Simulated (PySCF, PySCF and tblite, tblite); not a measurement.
**SnHMe2(NHMe) (C₃H₁₁NSn): a path driven as rotation about a bond, and NMR exchange**

How fast is rotation about a bond in SnHMe2(NHMe) (C₃H₁₁NSn) (`[H][Sn]([CH3])([CH3])[NH]C`), and when do the exchanging lines merge?

Programs: PySCF 2.14.0 with density-fitted response routines of our own, and tblite 0.8.0. All values are computed, except where a source is named. Atoms count from 0 throughout.

### 1 The molecule as given

16 atoms, charge 0, multiplicity 1; geometry from: force field or distance geometry start.

Bonds of the start (Å): C11–H13 1.10, C11–H14 1.09, C11–H15 1.09, C2–H3 1.08, C2–H4 1.08, C2–H5 1.07, C6–H7 1.09, C6–H8 1.08, C6–H9 1.08, N10–C11 1.45, N10–H12 1.00, Sn0–C2 2.20, Sn0–C6 2.18, Sn0–H1 1.68, Sn0–N10 2.05.

### 2 GFN2-xTB relaxation, start minimum

The job: settings as JSON, then the geometry in Å.

```
{"job": {"xc": "GFN2-xTB", "basis": "xTB", "kind": "relax"}, "charge": 0, "multiplicity": 1}
Sn     0.089300     0.566900     0.429400
H      0.118100     0.560500     2.111800
C      2.135100     0.371900    -0.347700
H      2.722700     1.238200    -0.068700
H      2.096700     0.318700    -1.427300
H      2.588600    -0.524800     0.030900
C     -0.990500     2.304700    -0.328300
H     -0.538200     3.217100     0.058700
H     -2.022000     2.260700    -0.009600
H     -0.958000     2.321900    -1.403700
N     -1.129800    -1.030400     0.025000
C     -0.731500    -2.379300     0.376200
H     -1.479700    -1.023200    -0.914000
H      0.073300    -2.782400    -0.262000
H     -0.385300    -2.377800     1.407300
H     -1.596500    -3.033900     0.310600
```

Command:

```bash
$ OMP_NUM_THREADS=1 python ens_run.py task.json out
```

This one command runs the whole study; its stages follow in the order run.

Output:

```text
step      E/eV     max force
  0    -462.16876    0.474
  1    -462.17695    0.141
  2    -462.17806    0.071
  3    -462.17905    0.061
  4    -462.17934    0.044
  5    -462.17952    0.031
  6    -462.17956    0.016
  7    -462.17959    0.011
  8    -462.17960    0.011
  9    -462.17961    0.013
 10    -462.17963    0.010
 11    -462.17964    0.007
 12    -462.17965    0.006
 13    -462.17965    0.006
 14    -462.17966    0.008
 15    -462.17967    0.006
 16    -462.17967    0.005
 17    -462.17968    0.005
 18    -462.17968    0.006
 19    -462.17969    0.008
 20    -462.17969    0.007
 21    -462.17970    0.005
 22    -462.17970    0.005
 23    -462.17970    0.007
 24    -462.17971    0.009
 25    -462.17972    0.009
 26    -462.17972    0.009
 27    -462.17973    0.006
 28    -462.17973    0.008
 29    -462.17974    0.008
 30    -462.17975    0.010
 31    -462.17976    0.011
 32    -462.17978    0.011
 33    -462.17980    0.014
 34    -462.17983    0.016
 35    -462.17986    0.015
 36    -462.17989    0.011
 37    -462.17990    0.007
 38    -462.17991    0.007
 39    -462.17992    0.007
 40    -462.17993    0.006
 41    -462.17993    0.006
 42    -462.17994    0.008
 43    -462.17995    0.009
 44    -462.17995    0.008
 45    -462.17996    0.006
 46    -462.17996    0.004
 47    -462.17996    0.004
 48    -462.17996    0.004
 49    -462.17996    0.004
 50    -462.17997    0.005
 51    -462.17997    0.006
 52    -462.17998    0.005
 53    -462.17998    0.005
 54    -462.17998    0.005
 55    -462.17999    0.005
 56    -462.17999    0.004
 57    -462.17999    0.003
 58    -462.18000    0.004
 59    -462.18000    0.006
 60    -462.18000    0.008
 61    -462.18001    0.005
 62    -462.18001    0.004
 63    -462.18001    0.004
 64    -462.18001    0.004
 65    -462.18002    0.005
 66    -462.18002    0.005
 67    -462.18002    0.004
 68    -462.18002    0.002
```

Gain 0.011 eV; displacement 0.04 Å root mean square.

### 3 Relaxed scan, rotation

The job: settings as JSON, then the geometry in Å.

```
{"job": {"xc": "GFN2-xTB", "basis": "xTB", "coordinate": [["t", [1, 0, 10, 11], 0.16666666666666666], ["t", [1, 0, 10, 12], 0.16666666666666666], ["t", [2, 0, 10, 11], 0.16666666666666666], ["t", [2, 0, 10, 12], 0.16666666666666666], ["t", [6, 0, 10, 11], 0.16666666666666666], ["t", [6, 0, 10, 12], 0.16666666666666666]], "kind": "drive"}, "charge": 0, "multiplicity": 1}
Sn     0.078268     0.575269     0.432951
H      0.123927     0.578258     2.123861
C      2.125172     0.370348    -0.340814
H      2.736589     1.200434    -0.009739
H      2.107167     0.359203    -1.425801
H      2.570684    -0.553201     0.011596
C     -0.991754     2.300645    -0.339206
H     -0.547714     3.214587     0.035224
H     -2.029095     2.264250    -0.030307
H     -0.948838     2.314229    -1.422701
N     -1.133036    -1.025204     0.053149
C     -0.717635    -2.374874     0.371082
H     -1.519792    -1.012819    -0.882532
H      0.049886    -2.773703    -0.301633
H     -0.325621    -2.394192     1.385184
H     -1.585788    -3.034294     0.328275
```

Output:

```text
point  coordinate     E/eV
  0     62.600     -462.17241
  1     77.500     -462.15595
  2     92.600     -462.13852
  3    107.700     -462.13048
  4    122.800     -462.13790
  5    137.900     -462.15746
  6    152.800     -462.17778
  7    167.700     -462.18785
  8    182.600     -462.18378
  9    197.500     -462.16831
 10    212.500     -462.14712
 11    227.600     -462.12989
```

The highest point is number 11, 1.0 kcal/mol above the first.

### 4 Nudged elastic band, leg 1

Changed since step 3:

```diff
@@ -1,2 +1,2 @@
-{"job": {"xc": "GFN2-xTB", "basis": "xTB", "coordinate": [["t", [1, 0, 10, 11], 0.16666666666666666], ["t", [1, 0, 10, 12], 0.16666666666666666], ["t", [2, 0, 10, 11], 0.16666666666666666], ["t", [2, 0, 10, 12], 0.16666666666666666], ["t", [6, 0, 10, 11], 0.16666666666666666], ["t", [6, 0, 10, 12], 0.16666666666666666]], "kind": "drive"}, "charge": 0, "multiplicity": 1}
+{"job": {"xc": "GFN2-xTB", "basis": "xTB", "kind": "neb"}, "charge": 0, "multiplicity": 1}
 Sn     0.078268     0.575269     0.432951
```

Output:

```text
image   E - E0 / eV
  0       0.0000
  1       0.0198
  2       0.0409
  3       0.0521
  4       0.0295
  5       0.0004
  6      -0.0111
```

Hardware: 1 thread of Arm Neoverse V1, shared host.

The highest point is number 3, 1.2 kcal/mol above the first.

### 5 Saddle search, leg 1

The job: settings as JSON, then the geometry in Å.

```
{"job": {"xc": "GFN2-xTB", "basis": "xTB", "kind": "saddle"}, "charge": 0, "multiplicity": 1}
Sn     0.277120     0.444174     0.345807
H      0.433943     0.235030     2.032628
C      2.235820     0.629273    -0.601968
H      2.724956     1.532508    -0.262175
H      2.110712     0.682236    -1.678425
H      2.864947    -0.220305    -0.362863
C     -1.007079     2.139933    -0.102730
H     -0.575704     3.050551     0.296502
H     -1.993688     2.002971     0.322098
H     -1.105308     2.241808    -1.178470
N     -0.708431    -1.205258    -0.362116
C     -1.142342    -2.277103     0.510831
H     -0.279519    -1.594260    -1.191999
H     -0.359070    -3.001075     0.761113
H     -1.511788    -1.846651     1.437712
H     -1.964570    -2.813832     0.034056
```

Output:

```text
step      E/eV     max force
  0    -462.12797   0.0567
  1    -462.13056   0.0832
  2    -462.13044   0.1510
  3    -462.13112   0.0316
  4    -462.13125   0.0149
  5    -462.13123   0.0051
  6    -462.13123   0.0000
lowest wavenumbers (cm-1): -68.4 79.6 86.4 102.5 109.3 121.2
```

Point group C1; 1 imaginary mode, 68i cm⁻¹, carried by C11, N10, H14, H13. Steps downhill from it reached both ends.

### 6 Shieldings, start: PBE0/def2-TZVP+pcSseg-1

The job: settings as JSON, then the geometry in Å.

```
{"job": {"kind": "nmr", "xc": "PBE0", "basis": {"default": "pcSseg-1", "Sn": "def2-TZVP"}, "pop": false}, "charge": 0, "multiplicity": 1}
Sn     0.078268     0.575269     0.432951
H      0.123927     0.578258     2.123861
C      2.125172     0.370348    -0.340814
H      2.736589     1.200434    -0.009739
H      2.107167     0.359203    -1.425801
H      2.570684    -0.553201     0.011596
C     -0.991754     2.300645    -0.339206
H     -0.547714     3.214587     0.035224
H     -2.029095     2.264250    -0.030307
H     -0.948838     2.314229    -1.422701
N     -1.133036    -1.025204     0.053149
C     -0.717635    -2.374874     0.371082
H     -1.519792    -1.012819    -0.882532
H      0.049886    -2.773703    -0.301633
H     -0.325621    -2.394192     1.385184
H     -1.585788    -3.034294     0.328275
```

Output:

```text
coarse grid: 55880 points
cycle   1  E = -388.1524792738  dE = -3.529e+01  |g| = 2.780e+00  |ddm| = 3.117e+01
cycle   2  E = -386.7586829634  dE =  1.394e+00  |g| = 4.497e+00  |ddm| = 8.855e+00
cycle   3  E = -389.7217834011  dE = -2.963e+00  |g| = 2.786e-01  |ddm| = 4.865e+00
cycle   4  E = -389.7400108821  dE = -1.823e-02  |g| = 1.081e-01  |ddm| = 5.989e-01
cycle   5  E = -389.7423496584  dE = -2.339e-03  |g| = 4.843e-02  |ddm| = 1.326e-01
cycle   6  E = -389.7428357506  dE = -4.861e-04  |g| = 8.055e-03  |ddm| = 4.510e-02
cycle   7  E = -389.7428500525  dE = -1.430e-05  |g| = 3.126e-03  |ddm| = 1.108e-02
cycle   8  E = -389.7428524521  dE = -2.400e-06  |g| = 4.189e-04  |ddm| = 2.836e-03
final grid: 117752 points
cycle   9  E = -389.7428647138  dE = -3.103e-08  |g| = 4.977e-04  |ddm| = 1.532e-03
cycle  10  E = -389.7428646602  dE =  5.353e-08  |g| = 6.797e-04  |ddm| = 1.001e-03
cycle  11  E = -389.7428647776  dE = -1.173e-07  |g| = 3.436e-05  |ddm| = 5.690e-04
cycle  12  E = -389.7428647778  dE = -2.746e-10  |g| = 1.195e-05  |ddm| = 4.611e-05
converged SCF energy = -389.7428647778

GIAO shielding tensors (ppm)
atom      isotropic    diamagn.    paramagn.     s11        s22        s33       span
  0 Sn         nan         nan         nan        nan        nan        nan        nan
  1 H       26.512      30.458      -3.946     18.915     20.091     40.529     21.614
  2 C      192.094     252.191     -60.097    184.729    193.574    197.978     13.248
  3 H       31.637      29.521       2.116     25.937     28.518     40.455     14.518
  4 H       31.688      31.516       0.172     26.257     28.791     40.016     13.759
  5 H       31.182      31.112       0.070     25.342     28.892     39.311     13.970
  6 C      194.097     251.779     -57.682    186.991    196.229    199.070     12.080
  7 H       31.660      29.122       2.538     25.819     28.359     40.803     14.984
  8 H       31.411      30.211       1.200     25.416     28.583     40.235     14.818
  9 H       31.564      31.289       0.276     25.856     28.966     39.872     14.016
 10 N      248.201     321.934     -73.733    215.971    251.281    277.352     61.381
 11 C      150.251     243.368     -93.117    125.826    138.486    186.442     60.616
 12 H       32.204      35.116      -2.912     21.878     31.878     42.855     20.978
 13 H       28.633      29.845      -1.212     22.731     26.805     36.364     13.633
 14 H       29.072      29.916      -0.844     24.632     26.778     35.806     11.173
 15 H       28.547      27.647       0.899     22.913     25.886     36.842     13.929
```

Wall time 19 s (1 thread of Arm Neoverse V1, shared host); peak memory 0.71 GiB.

This run: HOMO -6.10 eV, LUMO 0.58 eV; dipole 1.41 D.

[end of part 1 of 2]
